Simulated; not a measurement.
# Si: the cost of one run

Program: an electronic-structure code. Level of theory: DFT PBE, scalar-relativistic, plane waves, PAW. These are calculated values, not measurements.

### Step 1. The starting structure

Symmetry: R-3m, No. 166, trigonal system. Conventional cell: a = 3.262 Å, b = 3.262 Å, c = 6.318 Å, α = 90.00°, β = 90.00°, γ = 120.00°. Around Si (site symmetry -3m) lie 6 Si at 2.83 Å.

As a file:

```
CELL_PARAMETERS angstrom
1.63079 0.94154 2.10589
-1.63079 0.94154 2.10589
0.00000 -1.88308 2.10589
ATOMIC_POSITIONS crystal
Si 0.00000 0.00000 0.00000
```

This is candidate A: alpha-mercury type (R-3m, No. 166).

(A quick probe on a coarse mesh, which set the mesh and smearing, is not shown.)

### Step 3. Rough relaxation on the coarse mesh (candidate A)

Input file input.yaml:

```yaml
crystal:
  lattice:
    - [1.6307939429, 0.941539322, 2.1058917397]
    - [-1.6307939429, 0.941539322, 2.1058917397]
    - [0.0, -1.8830786438, 2.1058917397]
  atoms:
    - { symbol: Si, position: [0.0, 0.0, 0.0] }
basis:
  ecutwfc: 420
kpoints:
  mp_grid: { grid: [6, 6, 6] }
hamiltonian:
  xc: pbe
scf:
  occupations: { method: gaussian, width: 0.1 }
  lower_state_search: "off"
output:
  forces: true
  stress: true
  eigenvalues: true
relax:
  adjacent_minimum: "off"
  f_tol: 0.04
  max_steps: 70
  cell: { stress_tol: 0.4 }
```

What time and memory should one allow on 1 thread of an x86-64 CPU, shared host?

About 1.4 s, with a peak of 0.32 GiB.
